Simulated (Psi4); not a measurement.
**One shape, several levels: RbBr (SMILES [Br][Rb])**

We compute a comparison of 4 runs (B2PLYP/def2-TZVP, DSD-PBEP86/def2-TZVP, wB97M-V/def2-TZVP, wB97X-V/def2-TZVP) of RbBr. 

The results are computed with Psi4 1.11.

1 further run of the same task is left out (it didn't finish).

### Step 1. The molecule

RbBr: 2 atoms, total charge 0, spin state singlet. SMILES: `[Br][Rb]`. The Br1–Rb2 distance was set to 3.386 Å, away from the relaxed value.

Bond lengths: Br1–Rb2 3.386 Å.

### Step 2. A single-point energy at B2PLYP/def2-TZVP (core potential, density fitting for correlation) (run 1)

The input, input.in:

```
memory 1600 mb

molecule m {
  0 1
  Br     0.00000000     0.00000000    -0.83479785
  Rb     0.00000000     0.00000000     5.56475967
  units au
  symmetry c1
  no_reorient
  no_com
}

set basis def2-TZVP
set reference rks
set puream true
set e_convergence 1e-09
set d_convergence 1e-08
set scf_type pk
set dft_radial_points 99
set dft_spherical_points 590
set num_frozen_docc 9

energy_value, wavefunction = energy("b2plyp", return_wfn=True)
print_variables()
```

On the command line:

```bash
$ psi4 -i input.in -o input.out -n 1
```

input.out:

```text
[...]
    !!!  WARNING: ECP capability is in beta. Please check occupations closely.  !!!
[...]
  Running in c1 symmetry.
[...]
  Nuclear repulsion =   49.222153096609716
[...]
  Multiplicity = 1
[...]
  Nalpha       = 22
  Nbeta        = 22
[...]
    Number of basis functions: 81
[...]
   @RKS iter   1: -2597.36106879596673   -1.96308e+00   1.82151e-02 DIIS/ADIIS
[...]
   @RKS iter  11: -2597.75211824809367   -4.09273e-12   1.84007e-09 DIIS
[...]
    Orbital Energies [Eh]
    ---------------------
    Doubly Occupied:
       1A   -485.709117     2A    -63.461383     3A    -57.083576
       4A    -57.083328     5A    -57.083328     6A     -9.022535
       7A     -6.756236     8A     -6.755356     9A     -6.755356
      10A     -2.716430    11A     -2.716138    12A     -2.716138
      13A     -2.715303    14A     -2.715298    15A     -1.432871
      16A     -0.745382    17A     -0.745382    18A     -0.742261
      19A     -0.710423    20A     -0.238122    21A     -0.228409
      22A     -0.228409
[...]
  @RKS Final Energy: -2597.75211824809367
   => Energetics <=
    Nuclear Repulsion Energy =             49.2221530966097163
    One-Electron Energy =               -3725.3906000589267933
    Two-Electron Energy =                1123.6363268906329722
    DFT Exchange-Correlation Energy =     -45.2199981764098027
    Empirical Dispersion Energy =           0.0000000000000000
    VV10 Nonlocal Energy =                  0.0000000000000000
    Total Energy =                      -2597.7521182480936659
[...]
 Multipole Moments:
 ------------------------------------------------------------------------------------
     Multipole            Electronic (a.u.)      Nuclear  (a.u.)        Total (a.u.)
 ------------------------------------------------------------------------------------
 L = 1.  Multiply by 2.5417464519 to convert [e a0] to [Debye]
 Dipole X            :          0.0000000            0.0000000            0.0000000
 Dipole Y            :          0.0000000            0.0000000            0.0000000
 Dipole Z            :        -15.5952795           20.8649123            5.2696328
 Magnitude           :                                                    5.2696328
[...]
```

Wall time 3.6 s (1 thread of AMD EPYC 9R45 (Zen 5), shared host); peak memory 0.52 GiB.

### Step 3. The energy at DSD-PBEP86/def2-TZVP (core potential, density fitting for correlation) (run 2)

The input, calc.dat:

```
memory 1.6 GB

molecule {
  0 1
  Br     0.000000     0.000000    -0.441756
  Rb     0.000000     0.000000     2.944744
  symmetry c1
  no_reorient
  no_com
}

set basis def2-TZVP
set puream true
set e_convergence 1e-09
set d_convergence 1e-08
set scf_type pk
set dft_radial_points 99
set dft_spherical_points 590
set num_frozen_docc 9

energy('dsd-pbep86')
```

On the command line:

```bash
$ psi4 calc.dat calc.out -n 1
```

calc.out:

```text
[...]
    !!!  WARNING: ECP capability is in beta. Please check occupations closely.  !!!
[...]
  Running in c1 symmetry.
[...]
  Nuclear repulsion =   49.222153066897981
[...]
  Multiplicity = 1
[...]
  Nalpha       = 22
  Nbeta        = 22
[...]
    Number of basis functions: 81
[...]
   @RKS iter   1: -2596.84239170656883   -2.12927e+00   1.71701e-02 DIIS/ADIIS
[...]
   @RKS iter  10: -2597.19095460253493   -2.22826e-11   5.00162e-09 DIIS
[...]
    Orbital Energies [Eh]
    ---------------------
    Doubly Occupied:
       1A   -487.372820     2A    -64.087803     3A    -57.595019
       4A    -57.594848     5A    -57.594848     6A     -9.298356
       7A     -6.979173     8A     -6.978468     9A     -6.978468
      10A     -2.848908    11A     -2.848649    12A     -2.848649
      13A     -2.847911    14A     -2.847908    15A     -1.506756
      16A     -0.788327    17A     -0.788327    18A     -0.787927
      19A     -0.763459    20A     -0.268149    21A     -0.258681
      22A     -0.258681
[...]
  @RKS Final Energy: -2597.19095460253493
   => Energetics <=
    Nuclear Repulsion Energy =             49.2221530668979810
    One-Electron Energy =               -3725.6559168522453547
    Two-Electron Energy =                1106.2123992662750425
    DFT Exchange-Correlation Energy =     -26.9695900834628226
    Empirical Dispersion Energy =           0.0000000000000000
    VV10 Nonlocal Energy =                  0.0000000000000000
    Total Energy =                      -2597.1909546025349300
[...]
 Multipole Moments:
 ------------------------------------------------------------------------------------
     Multipole            Electronic (a.u.)      Nuclear  (a.u.)        Total (a.u.)
 ------------------------------------------------------------------------------------
 L = 1.  Multiply by 2.5417464519 to convert [e a0] to [Debye]
 Dipole X            :         -0.0000000            0.0000000           -0.0000000
 Dipole Y            :         -0.0000000            0.0000000           -0.0000000
 Dipole Z            :        -15.5218694           20.8649121            5.3430427
 Magnitude           :                                                    5.3430427
[...]
```

Run time: 3.6 s. Hardware: 1 thread of AMD EPYC 9R45 (Zen 5), shared host; peak memory 0.52 GiB.

Run 3 isn't shown in full; the table further down has it.

### Step 4. The energy at wB97X-V/def2-TZVP (core potential) (run 4)

The input, input.inp:

```
memory 1600 MB

molecule {
  0 1
  Br     0.000000     0.000000    -0.441756
  Rb     0.000000     0.000000     2.944744
  units angstrom
  symmetry c1
  no_reorient
  no_com
}

set globals {
  reference rks
  puream true
  e_convergence 1e-09
  d_convergence 1e-08
  scf_type pk
  dft_radial_points 99
  dft_spherical_points 590
}

e_tot, wfn = energy('wb97x-v/def2-TZVP', return_wfn=True)
```

On the command line:

```bash
$ psi4 input.inp input.out -n 1
```

input.out:

```text
[...]
    !!!  WARNING: ECP capability is in beta. Please check occupations closely.  !!!
[...]
  Running in c1 symmetry.
[...]
  Nuclear repulsion =   49.222153066897981
[...]
  Multiplicity = 1
[...]
  Nalpha       = 22
  Nbeta        = 22
[...]
    Number of basis functions: 81
[...]
   @RKS iter   1: -2597.68684487561177   -1.92200e+00   1.88011e-02 DIIS/ADIIS
[...]
   @RKS iter  11: -2598.08591930693456   -6.82121e-12   1.91031e-09 DIIS
[...]
    Orbital Energies [Eh]
    ---------------------
    Doubly Occupied:
       1A   -482.504959     2A    -62.380241     3A    -56.183906
       4A    -56.183546     5A    -56.183546     6A     -8.649361
       7A     -6.472798     8A     -6.471703     9A     -6.471703
      10A     -2.595686    11A     -2.595379    12A     -2.595379
      13A     -2.594504    14A     -2.594498    15A     -1.434006
      16A     -0.783859    17A     -0.783859    18A     -0.780039
      19A     -0.737715    20A     -0.286278    21A     -0.276572
      22A     -0.276572
[...]
  @RKS Final Energy: -2598.08591930693456
   => Energetics <=
    Nuclear Repulsion Energy =             49.2221530668979810
    One-Electron Energy =               -3725.0911743870792634
    Two-Electron Energy =                1151.2218624977124364
    DFT Exchange-Correlation Energy =     -73.6213773595805776
    Empirical Dispersion Energy =           0.0000000000000000
    VV10 Nonlocal Energy =                  0.1826168751148803
    Total Energy =                      -2598.0859193069341018
[...]
 Multipole Moments:
 ------------------------------------------------------------------------------------
     Multipole            Electronic (a.u.)      Nuclear  (a.u.)        Total (a.u.)
 ------------------------------------------------------------------------------------
 L = 1.  Multiply by 2.5417464519 to convert [e a0] to [Debye]
 Dipole X            :          0.0000000            0.0000000            0.0000000
 Dipole Y            :          0.0000000            0.0000000            0.0000000
 Dipole Z            :        -15.5775120           20.8649121            5.2874002
 Magnitude           :                                                    5.2874002
[...]
```

Wall time 7.8 s (1 thread of AMD EPYC 9R45 (Zen 5), shared host); peak memory 0.56 GiB.

### Step 5. All runs side by side

| run | level | fitting correlation | frozen core orbitals | energy (Eh) | HOMO energy (eV) | LUMO energy (eV) | HOMO–LUMO gap (eV) | wall time |
| --- | --- | --- | --- | --- | --- | --- | --- | --- |
| 1 | B2PLYP/def2-TZVP (core potential, density fitting for correlation) | density fitting | 9 | -2597.862314 | -6.22 | -1.29 | 4.93 | 3.6 s |
| 2 | DSD-PBEP86/def2-TZVP (core potential, density fitting for correlation) | density fitting | 9 | -2597.367340 | -7.04 | -0.90 | 6.14 | 3.6 s |
| 3 | wB97M-V/def2-TZVP (core potential) | – | 0 | -2598.127807 | -7.44 | -1.13 | 6.30 | 11 s |
| 4 | wB97X-V/def2-TZVP (core potential) | – | 0 | -2598.085919 | -7.53 | -0.57 | 6.96 | 7.8 s |

### Step 6. Summary of results

```
            quantity           value
 run 4: total energy  -2598.08592 Eh
run 4: dipole moment         13.44 D
  run 4: HOMO energy        -7.53 eV
  run 4: LUMO energy        -0.57 eV
run 4: HOMO–LUMO gap         6.96 eV
```

What this shows: The HOMO–LUMO gap runs from 4.93 eV (B2PLYP/def2-TZVP) to 6.96 eV (wB97X-V/def2-TZVP). A double hybrid's value is that of its SCF part. Totals of different functionals can't be ranked against each other. All runs together took 26 s, the longest 11 s.
